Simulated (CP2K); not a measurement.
# C2H4BNO2 (SMILES COB(O)C#N): PM3

Aim: the vertical singlet–triplet gap of C2H4BNO2 at PM3, from 2 runs. 

The results are computed with CP2K 2026.2.

2 further runs of the same task are left out: 2 set aside as unsound or not needed.

### Step 1. The molecule

C2H4BNO2: 10 atoms, total charge 0, spin state singlet. SMILES: `COB(O)C#N`. The coordinates come from a GFN2-xTB relaxation. This is one conformer, not always the lowest.

Bond lengths: C1–O2 1.406 Å, O2–B3 1.347 Å, B3–O4 1.349 Å, B3–C5 1.549 Å, C5–N6 1.145 Å, C1–H7 1.095 Å, C1–H8 1.093 Å, C1–H9 1.092 Å, O4–H10 0.958 Å. Some angles: C1–O2–B3 126.8°, O2–B3–O4 127.8°, O2–B3–C5 115.2°, O4–B3–C5 117.0°, B3–C5–N6 179.9°, O2–C1–H7 113.0°, O2–C1–H8 108.5°, O2–C1–H9 108.3°, B3–O4–H10 117.4°, H7–C1–H8 109.0°.

### Step 2. Energy and gradient at PM3

Contents of qs.inp:

```
&FORCE_EVAL
 METHOD Quickstep
 &DFT
  &QS
   METHOD PM3
   EPS_DEFAULT 1.0E-10
   &SE
    &COULOMB
     CUTOFF [angstrom] 50
     RC_RANGE [angstrom] 0
    &END
    &EXCHANGE
     CUTOFF [angstrom] 50
     RC_RANGE [angstrom] 0
    &END
   &END
  &END
  &POISSON
   PERIODIC NONE
   POISSON_SOLVER ANALYTIC
  &END
  &SCF
   SCF_GUESS ATOMIC
   EPS_SCF 1.0E-07
   MAX_SCF 100
   ADDED_MOS 2
   &DIAGONALIZATION
    ALGORITHM STANDARD
   &END
   &MIXING
    METHOD DIRECT_P_MIXING
    ALPHA 0.4
   &END
  &END
  &PRINT
   &MOMENTS
    PERIODIC F
    REFERENCE COM
    MAX_MOMENT 1
   &END
   &MO ON
    ENERGIES T
    OCCUPATION_NUMBERS T
    NDIGITS 6
    &EACH
     QS_SCF 0
    &END
    ADD_LAST NUMERIC
   &END
   &HIRSHFELD OFF
   &END
  &END
 &END
 &SUBSYS
  &CELL
   ABC 19.5 20.7 18.8
   PERIODIC NONE
  &END
  &COORD
   SCALED T
   C    0.44561026   0.41939541   0.47435771
   O    0.46753128   0.47811184   0.50430931
   B    0.53269282   0.49595048   0.51772367
   O    0.59048462   0.46190411   0.50557261
   C    0.54123538   0.56390797   0.55108963
   N    0.54752974   0.61419300   0.57565878
   H    0.48783333   0.38580700   0.46399920
   H    0.41930256   0.42978913   0.42434122
   H    0.40951538   0.39674227   0.51112154
   H    0.58562359   0.41997464   0.48460559
  &END
 &END
 &PRINT
  &FORCES ON
  &END
 &END
&END
&GLOBAL
 PROJECT_NAME qs
 RUN_TYPE ENERGY_FORCE
 PRINT_LEVEL MEDIUM
&END
```

Started as:

```bash
OMP_NUM_THREADS=1 cp2k.psmp -i qs.inp > qs.out 2>&1
```

Log:

```text
CP2K| version string:                                       CP2K version 2026.2
[...]
 GLOBAL| Method name                                                        CP2K
[...]
 GLOBAL| Run type                                                   ENERGY_FORCE
[...]
                             - Atoms:                                         10
[...]
                             - Spherical basis functions:                     28
[...]
 Number of electrons:                                                         32
[...]
     1 P_Mix/Diag. 0.40E+00    0.0     0.96803121       -32.6000023667 -3.26E+01
[...]
    19 DIIS/Diag.  0.84E-07    0.0     0.00000008       -40.7345990821 -1.85E-13
  *** SCF run converged in    19 steps ***
  Core-core repulsion energy [eV]:                           2449.07830410125416
  Core Hamiltonian energy [eV]:                             -1780.81920823885753
  Two-electron integral energy [eV]:                        -3553.40781545448817
  Electronic energy [eV]:                                   -3557.52311596610161
  Total energy [eV]:                                        -1108.44481186484722
  Atomic reference energy [eV]:                              1102.96964422236852
  Heat of formation [kcal/mol]:                              -126.26037531063420
[...]
 SE_DIPOLE| Moment [Debye]          1.02586263       5.24904839       2.37731635
 SE_DIPOLE| Derivative [a.u.]       0.00000000       0.00000000       0.00000000
 ENERGY| Total FORCE_EVAL ( QS ) energy [hartree]            -40.734599082059574
 FORCES| Atomic forces [hartree/bohr]
 FORCES|   Atom     x               y               z               |f|
 FORCES|      1  1.45431804E-02  4.32500895E-03  2.73446690E-03   1.54171044E-02
 FORCES|      2 -3.09111332E-02 -8.17358346E-03 -5.68063046E-03   3.24742234E-02
 FORCES|      3  8.71683209E-03  2.07986343E-03  1.49425888E-03   9.08525196E-03
 FORCES|      4  1.18769312E-02 -1.52653717E-02 -6.02365881E-03   2.02577771E-02
 FORCES|      5 -2.47679610E-03 -2.93095611E-02 -1.29889499E-02   3.21542798E-02
 FORCES|      6  3.54307301E-03  3.00302864E-02  1.33845564E-02   3.30683810E-02
 FORCES|      7  3.25396679E-03 -1.23607052E-03 -2.29217975E-04   3.48836797E-03
 FORCES|      8 -3.80230856E-05  3.39171455E-03 -1.01678635E-03   3.54104898E-03
 FORCES|      9 -5.66529976E-04  1.85416320E-03  3.26473939E-03   3.79702524E-03
 FORCES|     10 -7.94150119E-03  1.23035502E-02  5.06122195E-03   1.54938942E-02
 FORCES| Sum    -5.82867088E-16 -7.21644966E-16  1.38777878E-16
 FORCES| Total atomic force                                       9.37957781E-16
[...]
```

It took 1 s on 1 thread of Intel Xeon 6975P-C (Granite Rapids), shared host; peak memory 0.19 GiB.

### Step 3. The triplet, same level

Contents of molecule.inp:

```
&GLOBAL
   PROJECT_NAME molecule
   RUN_TYPE ENERGY_FORCE
   PRINT_LEVEL MEDIUM
&END GLOBAL
&FORCE_EVAL
   METHOD QUICKSTEP
   &DFT
      CHARGE 0
      MULTIPLICITY 3
      LSD T
      ! Quickstep
      &QS
         METHOD PM3
         EPS_DEFAULT 1.0E-10
         &SE
            &COULOMB
               CUTOFF [angstrom] 50
               RC_RANGE [angstrom] 0
            &END COULOMB
            &EXCHANGE
               CUTOFF [angstrom] 50
               RC_RANGE [angstrom] 0
            &END EXCHANGE
         &END SE
      &END QS
      ! isolated system
      &POISSON
         PERIODIC NONE
         POISSON_SOLVER ANALYTIC
      &END POISSON
      ! SCF settings
      &SCF
         SCF_GUESS ATOMIC
         EPS_SCF 1.0E-07
         MAX_SCF 40
         &OT ON
            MINIMIZER DIIS
            PRECONDITIONER FULL_SINGLE_INVERSE
         &END OT
         &OUTER_SCF
            EPS_SCF 1.0E-07
            MAX_SCF 10
         &END OUTER_SCF
      &END SCF
      &PRINT
         &MOMENTS
            PERIODIC F
            REFERENCE COM
            MAX_MOMENT 1
         &END MOMENTS
         &MO_CUBES
            NLUMO 1
            NHOMO -1
            WRITE_CUBE F
         &END MO_CUBES
         &HIRSHFELD OFF
         &END HIRSHFELD
      &END PRINT
   &END DFT
   ! structure
   &SUBSYS
      ! vacuum box
      &CELL
         ABC [angstrom] 19.5 20.7 18.8
         PERIODIC NONE
      &END CELL
      &COORD
         SCALED T
         C    0.44561026   0.41939541   0.47435771
         O    0.46753128   0.47811184   0.50430931
         B    0.53269282   0.49595048   0.51772367
         O    0.59048462   0.46190411   0.50557261
         C    0.54123538   0.56390797   0.55108963
         N    0.54752974   0.61419300   0.57565878
         H    0.48783333   0.38580700   0.46399920
         H    0.41930256   0.42978913   0.42434122
         H    0.40951538   0.39674227   0.51112154
         H    0.58562359   0.41997464   0.48460559
      &END COORD
   &END SUBSYS
   &PRINT
      &FORCES ON
      &END FORCES
   &END PRINT
&END FORCE_EVAL
```

Started as:

```bash
OMP_NUM_THREADS=1 cp2k.psmp molecule.inp > molecule.out
```

Log:

```text
CP2K| version string:                                       CP2K version 2026.2
[...]
 GLOBAL| Method name                                                        CP2K
[...]
 GLOBAL| Run type                                                   ENERGY_FORCE
[...]
                             - Atoms:                                         10
[...]
                             - Spherical basis functions:                     28
[...]
 Number of electrons:                                                         17
[...]
     1 OT DIIS     0.80E-01    0.0     0.15004587       -33.6857196638 -3.37E+01
[...]
    22 OT DIIS     0.80E-01    0.0     0.00000010       -40.5472383520 -5.98E-12
  *** SCF run converged in    22 steps ***
  Core-core repulsion energy [eV]:                           2449.07830410125416
  Core Hamiltonian energy [eV]:                             -1773.05610380914891
  Two-electron integral energy [eV]:                        -3558.73733482107446
  Electronic energy [eV]:                                   -3552.42477121968614
  Total energy [eV]:                                        -1103.34646711843197
  Atomic reference energy [eV]:                              1102.96964422236852
  Heat of formation [kcal/mol]:                                -8.68974310731240
[...]
 SE_DIPOLE| Moment [Debye]          0.92251590       4.46858162       2.02736635
 SE_DIPOLE| Derivative [a.u.]       0.00000000       0.00000000       0.00000000
 *** WARNING in qs_scf_post_se.F:140 :: Printing of MO cube files not ***
 *** implemented for Semi-Empirical method.                           ***
 ENERGY| Total FORCE_EVAL ( QS ) energy [hartree]            -40.547238351996654
 FORCES| Atomic forces [hartree/bohr]
 FORCES|   Atom     x               y               z               |f|
 FORCES|      1  1.53968740E-02  5.46699788E-03  3.31774389E-03   1.66721091E-02
 FORCES|      2 -3.57116632E-02 -9.28136615E-03 -6.50963626E-03   3.74678797E-02
 FORCES|      3  1.04100866E-02  1.64515983E-02  7.80767979E-03   2.09758159E-02
 FORCES|      4  1.62704054E-02 -1.70124240E-02 -6.46024802E-03   2.44107244E-02
 FORCES|      5 -3.66666689E-02 -3.18905383E-01 -1.41355408E-01   3.50751250E-01
 FORCES|      6  3.61646476E-02  3.06608389E-01  1.36021722E-01   3.37369968E-01
 FORCES|      7  3.21355380E-03 -1.24446863E-03 -2.42624294E-04   3.45463410E-03
 FORCES|      8 -5.14907193E-05  3.34080198E-03 -1.04483115E-03   3.50075439E-03
 FORCES|      9 -5.82642735E-04  1.80304738E-03  3.23918385E-03   3.75270095E-03
 FORCES|     10 -8.44310184E-03  1.27728070E-02  5.22641855E-03   1.61785666E-02
 FORCES| Sum     4.71844785E-16  8.04911693E-16  1.38777878E-16
 FORCES| Total atomic force                                       9.43281312E-16
[...]
```

Run time: 4.5 s. Hardware: 1 thread of Intel Xeon 6975P-C (Granite Rapids), shared host; peak memory 0.18 GiB.

### Step 4. What came out

Level: PM3.

| quantity | value |
| --- | --- |
| singlet: total energy | -40.73460 Eh |
| singlet: dipole moment | 5.85 D |
| singlet: HOMO energy | -11.93 eV |
| singlet: LUMO energy | -0.05 eV |
| singlet: HOMO–LUMO gap | 11.88 eV |
| singlet: heat of formation at this unrelaxed shape | -126.3 kcal/mol |
| singlet: largest force on an atom | 1.700 eV/Å |
| triplet: total energy | -40.54724 Eh |
| triplet: dipole moment | 4.99 D |
| triplet: heat of formation at this unrelaxed shape | -8.7 kcal/mol |
| triplet: largest force on an atom | 18.036 eV/Å |
| vertical energy of the triplet above the singlet | 5.098 eV |

In words: At this shape the triplet lies 5.10 eV (492 kJ/mol) above the singlet. The largest force (singlet) is 1.70 eV/Å: the shape isn't a stationary point for this species at this level.
